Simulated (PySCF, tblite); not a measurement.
# C6H9NSeSi: geometry, infrared bands and NMR shifts

What infrared bands and NMR shifts should C6H9NSeSi (`CC#CC[Si@](C)([SeH])C#N`) show?

Computed with tblite 0.8.0 and PySCF 2.14.0, with density-fitted response routines of our own, on a single molecule in the gas phase. Atoms count from 0, in the outputs and in this text.

## (1) The starting structure

18 atoms, charge 0, multiplicity 1; geometry from: force field or distance geometry start.

Bonds of the start (Å): C0–C1 1.49, C1–C2 1.21, C2–C3 1.47, C3–Si4 1.84, Si4–C5 1.89, Si4–Se6 2.30, Si4–C7 1.82, C7–N8 1.14, C0–H9 1.12, C0–H10 1.09, C0–H11 1.10, C3–H12 1.14, C3–H13 1.12, C5–H14 1.11, C5–H15 1.11, C5–H16 1.11, Se6–H17 1.52.

## (2) Geometry optimisation with GFN2-xTB

Job settings and geometry (Å):

```
{"job": {"kind": "relax", "xc": "GFN2-xTB", "basis": "xTB"}, "charge": 0, "multiplicity": 1}
C      3.532400     0.925900     0.533900
C      2.259500     0.181500     0.339100
C      1.236900    -0.455500     0.217400
C     -0.005300    -1.213400     0.027500
Si    -1.378900    -0.028500    -0.252900
C     -2.959200    -1.049800    -0.107500
Se    -1.388300     0.734200    -2.422400
C     -1.353900     1.336800     0.950600
N     -1.338400     2.197800     1.696300
H      4.212700     0.298500     1.169400
H      3.271100     1.874100     1.010300
H      4.012100     1.013200    -0.451300
H     -0.181800    -1.832900     0.972100
H      0.060200    -1.905300    -0.845500
H     -3.737000    -0.665100    -0.792800
H     -3.311200    -1.092700     0.945600
H     -2.679600    -2.065700    -0.459800
H     -0.260100     1.753100    -2.541700
```

Command:

```
$ OMP_NUM_THREADS=1 python probes_run.py task.json out
```

This one command runs all jobs of the session in turn.

Standard output:

```text
step      E/eV     max force
  0    -684.10353    2.328
  1    -684.30958    1.147
  2    -684.32073    4.389
  3    -684.43443    0.711
  4    -684.45427    0.658
  5    -684.46863    1.385
  6    -684.49523    0.405
  7    -684.50502    0.314
  8    -684.51447    0.191
  9    -684.51915    0.196
 10    -684.52544    0.268
 11    -684.53169    0.330
 12    -684.53906    0.284
 13    -684.54599    0.203
 14    -684.55260    0.252
 15    -684.55836    0.234
 16    -684.56283    0.179
 17    -684.56621    0.154
 18    -684.56870    0.144
 19    -684.57058    0.132
 20    -684.57226    0.121
 21    -684.57365    0.097
 22    -684.57474    0.094
 23    -684.57575    0.100
 24    -684.57692    0.126
 25    -684.57836    0.137
 26    -684.57981    0.124
 27    -684.58086    0.086
 28    -684.58151    0.052
 29    -684.58198    0.054
 30    -684.58243    0.058
 31    -684.58289    0.069
 32    -684.58332    0.058
 33    -684.58369    0.042
 34    -684.58406    0.053
 35    -684.58450    0.077
 36    -684.58508    0.089
 37    -684.58571    0.071
 38    -684.58622    0.052
 39    -684.58660    0.054
 40    -684.58700    0.061
 41    -684.58760    0.082
 42    -684.58836    0.081
 43    -684.58904    0.066
 44    -684.58949    0.066
 45    -684.58985    0.058
 46    -684.59032    0.066
 47    -684.59100    0.078
 48    -684.59175    0.074
 49    -684.59246    0.063
 50    -684.59321    0.069
 51    -684.59427    0.085
 52    -684.59574    0.101
 53    -684.59725    0.106
 54    -684.59852    0.084
 55    -684.59970    0.083
 56    -684.60073    0.086
 57    -684.60157    0.086
 58    -684.60253    0.075
 59    -684.60332    0.066
 60    -684.60387    0.058
 61    -684.60464    0.070
 62    -684.60552    0.068
 63    -684.60632    0.057
 64    -684.60709    0.084
 65    -684.60791    0.090
 66    -684.60813    0.166
 67    -684.60954    0.071
 68    -684.61028    0.041
 69    -684.61100    0.059
 70    -684.61147    0.069
 71    -684.61192    0.052
 72    -684.61221    0.036
 73    -684.61241    0.033
 74    -684.61258    0.028
 75    -684.61279    0.033
 76    -684.61308    0.042
 77    -684.61346    0.053
 78    -684.61392    0.060
 79    -684.61441    0.049
 80    -684.61490    0.052
 81    -684.61538    0.055
 82    -684.61582    0.048
 83    -684.61626    0.060
 84    -684.61666    0.038
 85    -684.61700    0.030
 86    -684.61714    0.029
 87    -684.61729    0.023
 88    -684.61738    0.026
 89    -684.61748    0.025
 90    -684.61760    0.021
 91    -684.61775    0.023
 92    -684.61789    0.019
 93    -684.61797    0.021
 94    -684.61804    0.022
 95    -684.61813    0.020
 96    -684.61829    0.034
 97    -684.61852    0.041
 98    -684.61877    0.039
 99    -684.61897    0.027
100    -684.61910    0.027
101    -684.61923    0.027
102    -684.61938    0.030
103    -684.61954    0.038
104    -684.61969    0.040
105    -684.61983    0.040
106    -684.61998    0.039
107    -684.62015    0.093
108    -684.62033    0.043
109    -684.62050    0.035
110    -684.62057    0.030
111    -684.62062    0.048
112    -684.62071    0.047
113    -684.62086    0.068
114    -684.62141    0.072
115    -684.62171    0.053
116    -684.62200    0.057
117    -684.62225    0.052
118    -684.62253    0.058
119    -684.62285    0.048
120    -684.62326    0.051
121    -684.62367    0.059
122    -684.62420    0.056
123    -684.62482    0.063
124    -684.62531    0.053
125    -684.62560    0.049
126    -684.62565    0.065
127    -684.62592    0.025
128    -684.62602    0.020
129    -684.62615    0.018
130    -684.62624    0.018
131    -684.62640    0.020
132    -684.62654    0.029
133    -684.62669    0.023
134    -684.62681    0.031
135    -684.62691    0.023
136    -684.62701    0.027
137    -684.62712    0.026
138    -684.62723    0.024
139    -684.62734    0.026
140    -684.62749    0.028
141    -684.62772    0.043
142    -684.62802    0.054
143    -684.62839    0.078
144    -684.62881    0.067
145    -684.62928    0.040
146    -684.62956    0.037
147    -684.62976    0.027
148    -684.62988    0.028
149    -684.62995    0.021
150    -684.63001    0.025
151    -684.63007    0.022
152    -684.63013    0.024
153    -684.63020    0.026
154    -684.63028    0.044
155    -684.63043    0.066
156    -684.63067    0.075
157    -684.63097    0.070
158    -684.63131    0.047
159    -684.63172    0.056
160    -684.63216    0.062
161    -684.63252    0.070
162    -684.63276    0.128
163    -684.63296    0.040
164    -684.63307    0.033
165    -684.63312    0.019
166    -684.63316    0.031
167    -684.63321    0.021
168    -684.63327    0.019
169    -684.63332    0.019
170    -684.63339    0.014
171    -684.63344    0.016
172    -684.63349    0.018
173    -684.63355    0.021
174    -684.63364    0.019
175    -684.63372    0.022
176    -684.63380    0.028
177    -684.63386    0.026
178    -684.63395    0.029
179    -684.63404    0.020
180    -684.63412    0.018
181    -684.63417    0.016
182    -684.63421    0.011
183    -684.63422    0.012
184    -684.63423    0.008
```

Relaxation path: (not every step is listed)

```
step  energy from step 0 (eV)  largest force (eV/Å)
   0                   0.0000                2.3285
   1                  -0.2061                1.1472
   2                  -0.2172                4.3891
   3                  -0.3309                0.7108
   4                  -0.3507                0.6582
   5                  -0.3651                1.3850
   6                  -0.3917                0.4051
   7                  -0.4015                0.3140
   8                  -0.4109                0.1909
  25                  -0.4748                0.1373
  42                  -0.4848                0.0806
  59                  -0.4998                0.0663
  76                  -0.5095                0.0417
  93                  -0.5144                0.0214
 110                  -0.5170                0.0301
 127                  -0.5224                0.0246
 144                  -0.5253                0.0670
 161                  -0.5290                0.0696
 178                  -0.5304                0.0291
 179                  -0.5305                0.0199
 180                  -0.5306                0.0183
 181                  -0.5306                0.0163
 182                  -0.5307                0.0108
 183                  -0.5307                0.0120
 184                  -0.5307                0.0078
```

Close pairs (by a distance rule), those that changed most:

```
   bond  before (Å)  after (Å)  change (Å)
Se6–H17       1.525      1.436      -0.088
 C3–Si4       1.836      1.923      +0.087
 Si4–C7       1.820      1.878      +0.058
 C3–H12       1.143      1.092      -0.052
  C0–C1       1.487      1.447      -0.041
  C0–H9       1.123      1.090      -0.033
 C5–H15       1.111      1.085      -0.026
 C5–H16       1.111      1.086      -0.025
```

The next job starts from the end point, and lists it.

## (3) Vibrational analysis with GFN2-xTB

Job settings and geometry (Å):

```
{"job": {"kind": "ir", "xc": "GFN2-xTB", "basis": "xTB"}, "charge": 0, "multiplicity": 1}
C      3.531606     0.934768     0.068523
C      2.288718     0.203752     0.187107
C      1.281546    -0.435781     0.317194
C      0.031445    -1.150201     0.423520
Si    -1.449965    -0.052474    -0.121352
C     -3.048159    -1.019942    -0.453035
Se    -0.857270     1.147188    -1.996875
C     -1.763014     1.153176     1.284593
N     -1.951294     1.893347     2.137589
H      4.297008     0.473443     0.692096
H      3.387836     1.965994     0.390469
H      3.871382     0.931212    -0.967150
H     -0.112467    -1.473757     1.456003
H      0.075719    -2.044416    -0.202716
H     -3.863466    -0.338196    -0.676020
H     -3.336467    -1.616295     0.406472
H     -2.929258    -1.684194    -1.304279
H      0.537340     1.118694    -1.653794
```

Standard output:

```text
mode    cm-1     km/mol
  1      18.5      1.12
  2      35.5      0.13
  3      54.9      1.17
  4      74.9      7.31
  5      88.3      0.12
  6      97.6      3.75
  7     125.1      3.93
  8     139.8      7.20
  9     156.3      4.44
 10     180.0     16.92
 11     217.0      3.46
 12     249.6      5.73
 13     296.6      0.43
 14     299.2      5.24
 15     322.9      1.66
 16     353.5     49.75
 17     383.3     20.16
 18     582.5     38.10
 19     605.4      2.36
 20     682.1     39.93
 21     741.8     39.47
 22     768.6     59.12
 23     804.9     18.98
 24     828.6    147.17
 25     832.7    108.14
 26    1024.5     13.22
 27    1026.4      8.80
 28    1109.2      3.64
 29    1180.8      0.43
 30    1231.1     70.05
 31    1364.7     17.37
 32    1392.8      5.86
 33    1421.7      2.37
 34    1455.7      5.07
 35    1456.9      7.24
 36    1465.1      1.13
 37    1470.9      0.58
 38    2071.1    155.12
 39    2344.2     38.62
 40    2404.6      6.79
 41    2950.7     22.31
 42    2967.3     20.74
 43    3001.6     21.38
 44    3003.3     21.73
 45    3010.6     26.97
 46    3036.9     14.53
 47    3043.5     11.95
 48    3048.1     19.15
```

Which atoms move in the most intense modes:

```
cm⁻¹  km/mol                                  atoms
 354    49.8                      C7 36 %, Si4 32 %
 682    39.9                      C3 43 %, Si4 25 %
 742    39.5            H13 26 %, C3 22 %, H12 22 %
 769    59.1            C5 30 %, Si4 30 %, H15 11 %
 829   147.2  H15 36 %, H16 17 %, C5 15 %, H14 13 %
 833   108.1  H14 32 %, H16 28 %, C5 14 %, Si4 12 %
1231    70.0              C3 33 %, C2 20 %, C1 19 %
2071   155.1                               H17 99 %
```

## (4) NMR shieldings: PBE0/pcSseg-1

Settings changed since step 3:

```diff
@@ -1,2 +1,2 @@
-{"job": {"kind": "ir", "xc": "GFN2-xTB", "basis": "xTB"}, "charge": 0, "multiplicity": 1}
+{"job": {"kind": "nmr", "xc": "PBE0", "basis": "pcSseg-1"}, "charge": 0, "multiplicity": 1}
 C      3.531606     0.934768     0.068523
```

Level: GIAO PBE0/pcSseg-1 NMR shielding, non-relativistic, gas phase.

Standard output:

```text
coarse grid: 72192 points
cycle   1  E = -2978.6920148766  dE = -2.893e-02  |g| = 8.495e-01  |ddm| = 4.505e+00
cycle   2  E = -2978.5929415697  dE =  9.907e-02  |g| = 9.372e-01  |ddm| = 1.317e+00
cycle   3  E = -2978.7306620794  dE = -1.377e-01  |g| = 4.980e-01  |ddm| = 9.078e-01
cycle   4  E = -2978.7828026813  dE = -5.214e-02  |g| = 7.896e-02  |ddm| = 3.015e-01
cycle   5  E = -2978.7841057929  dE = -1.303e-03  |g| = 2.004e-02  |ddm| = 8.496e-02
cycle   6  E = -2978.7841742109  dE = -6.842e-05  |g| = 1.199e-02  |ddm| = 2.428e-02
cycle   7  E = -2978.7842087871  dE = -3.458e-05  |g| = 2.273e-03  |ddm| = 1.053e-02
cycle   8  E = -2978.7842100169  dE = -1.230e-06  |g| = 5.219e-04  |ddm| = 2.326e-03
final grid: 151592 points
cycle   9  E = -2978.7842063216  dE = -1.049e-08  |g| = 6.887e-04  |ddm| = 4.418e-03
cycle  10  E = -2978.7842060749  dE =  2.467e-07  |g| = 1.243e-03  |ddm| = 1.617e-03
cycle  11  E = -2978.7842064258  dE = -3.509e-07  |g| = 2.738e-04  |ddm| = 9.716e-04
cycle  12  E = -2978.7842064437  dE = -1.788e-08  |g| = 2.565e-05  |ddm| = 2.160e-04
cycle  13  E = -2978.7842064438  dE = -1.419e-10  |g| = 1.056e-05  |ddm| = 2.789e-05
converged SCF energy = -2978.7842064438

GIAO shielding tensors (ppm)
atom      isotropic    diamagn.    paramagn.     s11        s22        s33       span
  0 C      182.403     253.436     -71.033    174.540    174.970    197.700     23.159
  1 C       99.319     269.658    -170.338     14.941     17.332    265.686    250.745
  2 C      105.858     262.695    -156.836     18.745     29.909    268.921    250.176
  3 C      175.136     259.884     -84.748    164.465    177.445    183.496     19.031
  4 Si     350.887     879.795    -528.907    303.348    359.866    389.447     86.099
  5 C      185.590     252.742     -67.153    174.824    187.226    194.718     19.893
  6 Se    2210.629    3003.904    -793.275   1987.633   2152.909   2491.343    503.710
  7 C       60.416     264.381    -203.965    -56.990    -52.409    290.648    347.638
  8 N      -91.366     338.894    -430.260   -285.443   -269.448    280.794    566.237
  9 H       29.571      27.117       2.454     23.959     27.390     37.364     13.405
 10 H       29.623      30.815      -1.191     24.171     28.422     36.277     12.106
 11 H       29.716      29.328       0.388     24.394     28.356     36.397     12.003
 12 H       29.579      31.363      -1.784     24.180     28.152     36.404     12.224
 13 H       29.954      31.429      -1.475     24.527     28.676     36.658     12.131
 14 H       30.824      27.056       3.768     26.021     28.623     37.828     11.807
 15 H       31.148      28.423       2.725     26.255     28.227     38.962     12.707
 16 H       31.288      29.388       1.900     26.468     29.220     38.177     11.709
 17 H       29.613      34.651      -5.037     17.671     24.696     46.473     28.801
```

It took 57 s on 1 thread of Arm Neoverse V1, shared host; peak memory 1.1 GiB.

Shifts follow as δ = σ(reference) − σ, with reference shieldings (ppm) from runs at the same level and on the same kind of geometry: ¹H TMS 31.72, ¹³C TMS 186.9, ²⁹Si TMS 349.2, ¹⁵N NH3 267.7, ⁷⁷Se Me2Se 1758. The references are single molecules in the gas phase, so shifts against H2O, NH3, PH3, H3PO4 or CFCl3 are not on the usual liquid scales and can be off by tens of ppm. Atoms listed in one row are averaged.

```
        atoms                                     environment  σ (ppm)  δ (ppm)
           C7                                  nitrile carbon     60.4    126.5
           C1                                   alkyne carbon     99.3     87.6
           C2                                   alkyne carbon    105.9     81.1
           C3                propargylic sp3 CH2 bonded to Si    175.1     11.8
           C0                       propargylic methyl carbon    182.4      4.5
           C5                      methyl carbon bonded to Si    185.6      1.3
          H12  hydrogen on a propargylic sp3 CH2 bonded to Si    29.58     2.14
          H17             hydrogen on a selenium bonded to Si    29.61     2.10
 H9, H10, H11         hydrogen on a propargylic methyl carbon    29.64     2.08
          H13  hydrogen on a propargylic sp3 CH2 bonded to Si    29.95     1.76
H14, H15, H16        hydrogen on a methyl carbon bonded to Si    31.09     0.63
          Si4                       silicon bonded to 3 C, Se    350.9     -1.7
          Se6                        selenium bonded to Si, H     2211     -452
           N8                                nitrile nitrogen    -91.4    359.1
```

The run also stored atomic charges by several schemes (e):

```
atoms  Mulliken    IAO  Hirshfeld  ESP fit
   C0     -0.19  -0.44      -0.10    -0.49
   C1     -0.29  -0.06      -0.05     0.16
   C2     -0.09  -0.08      -0.07    -0.31
   C3     -0.48  -0.54      -0.14    -0.32
  Si4      1.04   0.93       0.40     0.36
   C5     -0.62  -0.71      -0.20    -0.41
  Se6     -0.42  -0.22      -0.09    -0.25
   C7     -0.20  -0.16      -0.04     0.19
   N8     -0.21  -0.20      -0.20    -0.39
```

Mayer bond orders: C0–C1 1.23, C1–C2 2.56, C2–C3 1.18, C3–Si4 0.87, Si4–C5 1.01, Si4–Se6 1.01, Si4–C7 0.79, C7–N8 2.92.

## (5) Outcome

| quantity | value |
| --- | --- |
| strongest single infrared mode (GFN2-xTB) | 2071 cm⁻¹, 155 km/mol |
| zero-point energy (GFN2-xTB) | 79.2 kcal/mol |
| ¹³C shifts against TMS (PBE0/pcSseg-1) | 126.5, 87.6, 81.1, 11.8, 4.5, 1.3 ppm |
| ¹H shifts against TMS (PBE0/pcSseg-1, means over atoms taken as alike) | 2.14, 2.10, 2.08, 1.76, 0.63 ppm |
| ²⁹Si shifts against TMS (PBE0/pcSseg-1) | -1.7 ppm |
| ⁷⁷Se shifts against Me2Se (PBE0/pcSseg-1) | -452 ppm |
| ¹⁵N shifts against NH3 (PBE0/pcSseg-1) | 359.1 ppm |

The optimisation took 184 steps and gained 0.531 eV; among the close pairs (by a distance rule), Se6–H17 changed most, from 1.525 to 1.436 Å. No mode is imaginary among the 48: a minimum at this level. The strongest single mode, at 2071 cm⁻¹, moves mainly H17. GFN2-xTB is a fitted tight-binding method: band positions and strengths are rough. Its intensities can rank the bands wrongly. At PBE0/pcSseg-1: Shielding is most anisotropic at N8 (span 566 ppm, paramagnetic term -430 ppm). Spin-orbit coupling is left out, which matters for shieldings and couplings at and beside the heavy atoms.
